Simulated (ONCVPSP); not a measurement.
**Pseudopotential generation for ruthenium: ONCV, PBE**

Aim: build the potential from the settings below, then test how well it stands in for the atom: other configurations, scattering, ghost states and the plane-wave cutoff that it needs.

Method: ONCVPSP 4.0.1, PBE, scalar-relativistic.

**1. Settings**

Typed settings, in words:

```
element                 : ruthenium (Ru, Z = 44)
type                    : optimised norm-conserving Vanderbilt (ONCV)
frozen core             : [Ar] 3d10
valence charge          : 16
reference configuration : 4s2 4p6 4d7 5s1
partial waves           : 4s+5s: rc 1.85 bohr, ncon 4, nbas 8, qcut 8.4 1/bohr, 2 projectors; 4p: rc 1.10 bohr, ncon 3, nbas 6, qcut 7.5 1/bohr, 2 projectors, debl 2.1 Ha; 4d: rc 2.05 bohr, ncon 4, nbas 8, qcut 7.4 1/bohr, 1 projector
local potential         : polynomial inside 0.70 bohr (lpopt 5, dvloc0 2 Ha)
core correction         : Teter function, fcfact 5, rcfact 1.6
```

The outer shells as boxes (Hund's rule for the drawing; the calculation is spin-unpolarised):

```
[Ar] core
3d [↑↓][↑↓][↑↓][↑↓][↑↓]
4s [↑↓]
4p [↑↓][↑↓][↑↓]
4d [↑↓][↑↓][↑ ][↑ ][↑ ]
5s [↑ ]
```

The nodes and maxima of the atom's own shells, from an earlier all-electron run, set the scale for the radii.

All-electron outer shells of the reference configuration (PBE, scalar-relativistic, ld1.x):

| shell | level (eV) | outermost node (bohr) | outermost maximum (bohr) |
| --- | --- | --- | --- |
| 3d | -273.12 | – | 0.30 |
| 4s | -76.37 | 0.48 | 0.92 |
| 4p | -46.42 | 0.49 | 0.98 |
| 4d | -5.20 | 0.48 | 1.21 |
| 5s | -4.24 | 1.24 | 2.73 |
| 5p | -0.91 | 1.41 | 3.97 |

**2. Generation**

The input, Ru.dat:

```
# ATOM AND REFERENCE CONFIGURATION
# atsym  z   nc   nv     iexc    psfile
  Ru 44.00    6    4        4      upf
#
#   n    l    f
    1    0    2.00
    2    0    2.00
    2    1    6.00
    3    0    2.00
    3    1    6.00
    3    2   10.00
    4    0    2.00
    4    1    6.00
    4    2    7.00
    5    0    1.00
#
# PSEUDOPOTENTIAL AND OPTIMIZATION
# lmax
    2
#
#   l,   rc,      ep,       ncon, nbas, qcut
    0    1.85    0.00    4    8    8.40
    1    1.10    0.00    3    6    7.50
    2    2.05    0.00    4    8    7.40
#
# LOCAL POTENTIAL
# lloc, lpopt,  rc(5),   dvloc0
    4    5    0.70    2.00
#
# VANDERBILT-KLEINMAN-BYLANDER PROJECTORs
# l, nproj, debl
    0    2    4.00
    1    2    2.10
    2    1    3.20
#
# MODEL CORE CHARGE
# icmod, fcfact, rcfact
    3    5.00    1.60
#
# LOG DERIVATIVE ANALYSIS
# epsh1, epsh2, depsh
   -4.00    5.00    0.02
#
# OUTPUT GRID
# rlmax, drl
    6.00    0.01
#
# TEST CONFIGURATIONS
# ncnf
    4
# nvcnf
#   n    l    f
    4
    4    0    2.00
    4    1    6.00
    4    2    7.00
    5    0    0.00
#
    4
    4    0    2.00
    4    1    6.00
    4    2    6.00
    5    0    0.00
#
    4
    4    0    2.00
    4    1    6.00
    4    2    5.00
    5    0    0.00
#
    4
    4    0    2.00
    4    1    6.00
    4    2    6.00
    5    0    1.00
#
```

Started as:

```console
$ oncvpsp.x < Ru.dat > Ru.out
```

What the program wrote to Ru.out (without the consistency checks and plot data):

```text
ONCVPSP  (Optimized Norm-Conservinng Vanderbilt PSeudopotential)
scalar-relativistic version 4.0.1

#   n    l    f        energy (Ha)
    1    0    2.00    -8.0619226E+02
    2    0    2.00    -1.1591338E+02
    2    1    6.00    -1.0381142E+02
    3    0    2.00    -2.0412248E+01
    3    1    6.00    -1.6435177E+01
    3    2   10.00    -1.0036845E+01
    4    0    2.00    -2.8065926E+00
    4    1    6.00    -1.7057633E+00
    4    2    7.00    -1.9118430E-01
    5    0    1.00    -1.5580714E-01

Reference configufation results
  iterations    32
  all-electron total energy (Ha)   -4.53075259D+03

Begin loop to  construct optimized pseudo wave functions
and semi-local pseudopoentials for all angular momenta

Calculating optimized projector #   1

 for l=   0

    Fraction of norm inside rc  0.977991
    Optimizing pswf for qcut=   8.40 a_B^-1,  ecut=  35.26 Ha
    Residual kinetic energy error=  1.73D-08 Ha

    Energy error per electron        Cutoff
         Ha          eV             Ha
         0.01000     0.27211       13.87
         0.00100     0.02721       19.44
         0.00010     0.00272       23.78
         0.00001     0.00027       27.27

Calculating optimized projector #   2

 for l=   0

    Fraction of norm inside rc  0.078308
    Optimizing pswf for qcut=   8.40 a_B^-1,  ecut=  35.26 Ha
    Residual kinetic energy error=  1.65D-08 Ha

    Energy error per electron        Cutoff
         Ha          eV             Ha
         0.01000     0.27211        8.06
         0.00100     0.02721       17.54
         0.00010     0.00272       22.87
         0.00001     0.00027       27.12

   Wellstate for l =  1  n =  5
     eigenvalue =   0.3942
     asymptotic potential =   0.8942
     half-point radius =  3.2576

Calculating optimized projector #   1

 for l=   1

    Fraction of norm inside rc  0.519681
    Optimizing pswf for qcut=   7.50 a_B^-1,  ecut=  28.13 Ha
    Residual kinetic energy error=  2.53D-03 Ha

    Energy error per electron        Cutoff
         Ha          eV             Ha
         0.01000     0.27211       21.45
         0.00100     0.02721       48.41
         0.00010     0.00272      100.48

Calculating optimized projector #   2

 for l=   1

    Fraction of norm inside rc  0.067532
    Optimizing pswf for qcut=   7.50 a_B^-1,  ecut=  28.13 Ha
    Residual kinetic energy error=  7.15D-04 Ha

    Energy error per electron        Cutoff
         Ha          eV             Ha
         0.01000     0.27211       10.05
         0.00100     0.02721       26.62
         0.00010     0.00272       58.31
         0.00001     0.00027      147.62

Calculating optimized projector #   1

 for l=   2

    Fraction of norm inside rc  0.739651
    Optimizing pswf for qcut=   7.40 a_B^-1,  ecut=  27.40 Ha
    Residual kinetic energy error=  1.11D-06 Ha

    Energy error per electron        Cutoff
         Ha          eV             Ha
         0.01000     0.27211       15.49
         0.00100     0.02721       19.44
         0.00010     0.00272       22.48
         0.00001     0.00027       25.30

Construct Vanderbilt / Kleinmman-Bylander projectors

B matrix Hermiticity error, ll=   0
   1   2    2.5496E-04

  Orthonormal projector coefficients  2.3024E+01  1.7479E+00

B matrix Hermiticity error, ll=   1
   1   2    2.7978E-04

  Orthonormal projector coefficients  1.9156E+01  2.2632E+00

Model core correction analysis
  based on d2Exc/dn_idn_j

d2excae - all-electron derivatives

   -3.432838D-02   -3.043987D-02   -1.681347D-02   -1.692203D-03
   -3.044007D-02   -2.844937D-02   -1.794185D-02   -2.106975D-03
   -1.681371D-02   -1.794198D-02   -1.806087D-02   -9.294950D-03
   -1.692071D-03   -2.106548D-03   -9.292989D-03   -2.801148D-02

d2excps - pseudofunction derivatives with no core correction

   -4.583390D-02   -3.312389D-02   -1.678582D-02   -2.670014D-03
   -3.312533D-02   -3.111466D-02   -1.890505D-02   -2.335961D-03
   -1.678609D-02   -1.890521D-02   -1.876210D-02   -9.302307D-03
   -2.670649D-03   -2.335555D-03   -9.300347D-03   -2.807329D-02

rms 2nd derivative error    3.145104E-03

rmatch, rhocmatch    0.6934   15.5329

Teter function model core charge with specified parameters

d2excps - pseudofunction derivatives with core correction

   -2.614575D-02   -2.388457D-02   -1.394233D-02   -1.383641D-03
   -2.388450D-02   -2.463965D-02   -1.668065D-02   -1.798864D-03
   -1.394231D-02   -1.668068D-02   -1.797963D-02   -9.147228D-03
   -1.383480D-03   -1.798427D-03   -9.145268D-03   -2.798195D-02

rms 2nd derivative error    3.423432E-03

Pseudoatom total energy  -95.257944

Diagnostic tests using Vanderbilt-Kleinman-Bylander pseudopotentials
  1 or more projectors used as specified by nproj input data

   l    rcore       rmatch      e in        delta e   norm test  slope test

   0   1.8606498   1.9171431  -2.8065926   0.0000039   1.0002098   1.0001916
   0   1.8606498   1.9171431  -0.1558071   0.0000017   1.0000230   1.0000168

   1   1.1057076   1.1392793  -1.7057633   0.0000854   1.0001471   1.0003620
   1   1.1057076   1.1392793   0.3942367   0.0002342   1.0004320   1.0004320

   2   2.0598249   2.1223657  -0.1911843  -0.0000011   0.9999989   1.0000047

 Testing for bound ghosts
   n   l    E NL Schr. Eq   E Basis Diag.   E Cutoff

       0                       -6.999887     76.60  WARNING - GHOST(-)
   1   0       -2.806589       -2.806575     76.60
   2   0       -0.155805       -0.118196     76.60

   2   1       -1.705678       -1.703362    125.70

   3   2       -0.191185       -0.190032     60.90

 Testing for highly-localized positive-energy ghosts
       l    <radius>/rc     E Basis Diag.   E Cutoff

       1        0.661413        9.709138    125.70  WARNING - GHOST(+)

Test configuration 0

   n   l     f        eae           eps        diff
   1   0  2.0000 -806.19226258
   2   0  2.0000 -115.91337527
   2   1  6.0000 -103.81142209
   3   0  2.0000  -20.41224764
   3   1  6.0000  -16.43517702
   3   2 10.0000  -10.03684495
   4   0  2.0000   -2.80659264   -2.80658878    3.85D-06
   4   1  6.0000   -1.70576332   -1.70567795    8.54D-05
   4   2  7.0000   -0.19118430   -0.19118537   -1.07D-06
   5   0  1.0000   -0.15580714   -0.15580541    1.73D-06

    Total energies and differences
      AE_ref= -4.53075259D+03  AE_tst= -4.53075259D+03  dif=  0.00D+00
      PS_ref= -9.52579443D+01  PS_tst= -9.52579443D+01  dif=  1.38D-12
      PSP excitation error= -1.38D-12

Test configuration 1

   n   l     f        eae           eps        diff
   1   0  2.0000 -806.46376883
   2   0  2.0000 -116.18083304
   2   1  6.0000 -104.07911963
   3   0  2.0000  -20.68091432
   3   1  6.0000  -16.70382927
   3   2 10.0000  -10.30517050
   4   0  2.0000   -3.07860716   -3.07977012   -1.16D-03
   4   1  6.0000   -1.97905601   -1.97935530   -2.99D-04
   4   2  7.0000   -0.46095259   -0.46099705   -4.45D-05

    Total energies and differences
      AE_ref= -4.53075259D+03  AE_tst= -4.53048460D+03  dif=  2.68D-01
      PS_ref= -9.52579443D+01  PS_tst= -9.49898789D+01  dif=  2.68D-01
      PSP excitation error= -7.20D-05

Test configuration 2

   n   l     f        eae           eps        diff
   1   0  2.0000 -806.94069381
   2   0  2.0000 -116.66201928
   2   1  6.0000 -104.56000089
   3   0  2.0000  -21.15985756
   3   1  6.0000  -17.18277160
   3   2 10.0000  -10.78457442
   4   0  2.0000   -3.54654378   -3.54738569   -8.42D-04
   4   1  6.0000   -2.44066224   -2.44091578   -2.54D-04
   4   2  6.0000   -0.88700655   -0.88699989    6.66D-06

    Total energies and differences
      AE_ref= -4.53075259D+03  AE_tst= -4.52981626D+03  dif=  9.36D-01
      PS_ref= -9.52579443D+01  PS_tst= -9.43214671D+01  dif=  9.36D-01
      PSP excitation error= -1.45D-04

Test configuration 3

   n   l     f        eae           eps        diff
   1   0  2.0000 -807.49912553
   2   0  2.0000 -117.22678289
   2   1  6.0000 -105.12440761
   3   0  2.0000  -21.71866251
   3   1  6.0000  -17.74156215
   3   2 10.0000  -11.34428134
   4   0  2.0000   -4.08196066   -4.08220529   -2.45D-04
   4   1  6.0000   -2.96656351   -2.96622005    3.43D-04
   4   2  5.0000   -1.37266426   -1.37185340    8.11D-04

    Total energies and differences
      AE_ref= -4.53075259D+03  AE_tst= -4.52869090D+03  dif=  2.06D+00
      PS_ref= -9.52579443D+01  PS_tst= -9.31963546D+01  dif=  2.06D+00
      PSP excitation error=  1.01D-04

Test configuration 4

   n   l     f        eae           eps        diff
   1   0  2.0000 -806.60776839
   2   0  2.0000 -116.33371297
   2   1  6.0000 -104.23141546
   3   0  2.0000  -20.83098165
   3   1  6.0000  -16.85391937
   3   2 10.0000  -10.45601458
   4   0  2.0000   -3.21726835   -3.21640490    8.63D-04
   4   1  6.0000   -2.11136842   -2.11103565    3.33D-04
   4   2  6.0000   -0.56602043   -0.56594080    7.96D-05
   5   0  1.0000   -0.43270096   -0.43270899   -8.04D-06

    Total energies and differences
      AE_ref= -4.53075259D+03  AE_tst= -4.53038097D+03  dif=  3.72D-01
      PS_ref= -9.52579443D+01  PS_tst= -9.48863484D+01  dif=  3.72D-01
      PSP excitation error=  2.30D-05
```

It took 2.7 s on 1 thread of Intel Xeon 6975P-C, shared host.

Partial waves on a coarse radial grid (AE all-electron, PS pseudo):

```
r (bohr)    4d AE   4d PS    4p AE   4p PS
   0.103  -0.1678  0.0027   0.2961  0.0220
   0.205  -0.3722  0.0206  -0.3387  0.0880
   0.308  -0.3482  0.0655  -0.5661  0.1981
   0.410  -0.1671  0.1412  -0.3190  0.3428
   0.513   0.0688  0.2462   0.1056  0.5102
   0.615   0.2921  0.3689   0.5027  0.6798
   0.718   0.4792  0.4978   0.8003  0.8389
   0.820   0.6190  0.6161   0.9801  0.9676
   0.923   0.7159  0.7143   1.0618  1.0490
   1.025   0.7743  0.7831   1.0681  1.0659
   1.128   0.8031  0.8219   1.0239  1.0237
   1.230   0.8094  0.8327   0.9500  0.9499
   1.332   0.7997  0.8219   0.8610  0.8609
   1.435   0.7788  0.7958   0.7660  0.7660
   1.538   0.7506  0.7613   0.6725  0.6725
   1.640   0.7182  0.7236   0.5853  0.5853
   1.743   0.6831  0.6851   0.5047  0.5046
   1.845   0.6473  0.6478   0.4331  0.4331
   1.948   0.6112  0.6112   0.3693  0.3693
   2.050   0.5761  0.5761   0.3142  0.3142
   2.153   0.5417  0.5417   0.2660  0.2659
   2.255   0.5091  0.5091   0.2249  0.2249
   2.358   0.4776  0.4776   0.1895  0.1894
   2.460   0.4480  0.4480   0.1595  0.1595
   2.562   0.4201  0.4201   0.1342  0.1341
   2.665   0.3934  0.3934   0.1125  0.1124
```

Densities times 4π (e/bohr³); a dash where the program caps the true core:

```
r (bohr)  pseudo valence  true core  model core
   0.103           4.468          –       75.57
   0.308           7.225          –       60.76
   0.513           11.98          –       38.93
   0.718           15.33      11.92       19.44
   0.923           14.54      1.282       7.266
   1.128           10.09     0.1386       1.874
   1.332           5.836    0.01569      0.2799
   1.538            3.15   0.001818     0.01163
   1.743           1.726  0.0002209   0.0008745
   1.948          0.9969  2.779e-05    0.001144
   2.153          0.6083  3.603e-06   4.658e-05
   2.358          0.3895  4.401e-07   6.055e-05
   2.562            0.26      1e-07   4.127e-05
```

**3. The configuration tests of the same run**

Excitation and ionisation energies from 4s2 4p6 4d7 5s1, with the error of the potential.

```csv
valence configuration,charge,ΔE all-electron (eV),error AE − PS (meV)
4s2 4p6 4d7 5s0,+1,7.292,-2.0
4s2 4p6 4d6 5s0,+2,25.479,-3.9
4s2 4p6 4d5 5s0,+3,56.101,+2.7
4s2 4p6 4d6 5s1,+1,10.112,+0.6
```

**4. Scattering by logarithmic derivatives**

Taken from the files of the generation run. The phase is arctan(r·R′/R) of the radial function R, unwrapped, with energies in Ha. A pole is an energy at which the radial function vanishes at the test radius. The pseudo phase is shifted by a multiple of π to meet the all-electron one at the reference energy. Levels narrower than the energy grid can be missing from the poles. The last column is the largest difference on the grid between −0.5 and +0.5 Ha.

| channel | radius (bohr) | reference (Ha) | poles AE | poles PS | window around the reference with phases within 0.05 rad (Ha) | largest difference near zero (rad) |
| --- | --- | --- | --- | --- | --- | --- |
| s | 1.88 | -0.16 | -2.63, 4.32 | -2.63, 4.29 | the whole range | 0.000 |
| p | 1.12 | -1.71 | 3.37 | 3.36 | the whole range | 0.000 |
| d | 2.08 | -0.19 | 0.31 | 0.31 | below 1.7 | 0.001 |

Phases (rad) along the scan:

```
E (Ha)    d AE    d PS    s AE    s PS
 -3.98   1.363   1.363   1.230   1.230
 -3.50   1.345   1.345   1.090   1.090
 -3.02   1.321   1.322  -0.380  -0.380
 -2.54   1.290   1.290  -1.623  -1.623
 -2.06   1.242   1.242  -1.774  -1.774
 -1.58   1.160   1.161  -1.868  -1.868
 -1.10   0.976   0.977  -1.972  -1.972
 -0.62   0.213   0.215  -2.132  -2.132
 -0.14  -1.227  -1.227  -2.442  -2.442
  0.34  -1.585  -1.583  -3.100  -3.100
  0.82  -1.762  -1.758  -3.852  -3.853
  1.30  -1.968  -1.955  -4.235  -4.236
  1.78  -2.445  -2.382  -4.417  -4.418
  2.26  -3.625  -3.496  -4.519  -4.520
  2.74  -4.250  -4.199  -4.586  -4.587
  3.22  -4.459  -4.431  -4.634  -4.635
  3.70  -4.560  -4.541  -4.672  -4.673
  4.18  -4.623  -4.606  -4.704  -4.706
  4.66  -4.668  -4.653  -4.733  -4.736
```

**5. Plane-wave cutoff and ghosts**

Read off the output, the cutoffs (Ha) at which the residual kinetic energy of the hardest occupied pseudo-wave falls to 1 and 0.1 mHa per electron: 48 Ha and 100 Ha.

The program's own ghost test: GHOST(-) flagged for s at -190.5 eV; GHOST(+) flagged for p at 264.2 eV.

Cutoff (Ha) at which the first wave of each channel reaches a given error (Ha per electron):

```
  error     s      p     d
1.0e-02  13.9   21.4  15.5
3.2e-03  16.9   27.0  17.6
1.0e-03  19.4   48.4  19.4
3.2e-04  21.7   84.8  21.1
1.0e-04  23.8  100.5  22.5
```

**6. Results**

| quantity | value |
| --- | --- |
| cutoffs for 1 and 0.1 mHa per electron, occupied waves | 48 Ha and 100 Ha |
| bound ghosts | s at -190.48 eV |
| GHOST(+) flags | p at 264 eV |
| largest test error (AE − PS) | -3.9 meV, for 4s2 4p6 4d6 5s0 |
| largest phase difference near zero energy, channels read | 0.001 rad |
| rms error of d²Exc/dn², without and with the model core | 3.15 and 3.42 mHa |

It has a bound ghost (s), a state that the atom doesn't have, and that rules the file out. The worst unpolarised test, 4s2 4p6 4d6 5s0, is off by 3.9 meV on 25.5 eV; by total energies transferability rates as very good. Atomic tests can pass in spite of a ghost, since they solve only for the levels asked. It counts as hard, with 48 Ha needed at the looser tolerance. At the looser tolerance the 4p wave is the slowest; 4s needs 19 Ha. Near zero energy the phases of the channels with partial waves agree within 0.001 rad. The program also flags highly localised states, GHOST(+) (p). All of this concerns the isolated atom, not yet a solid.
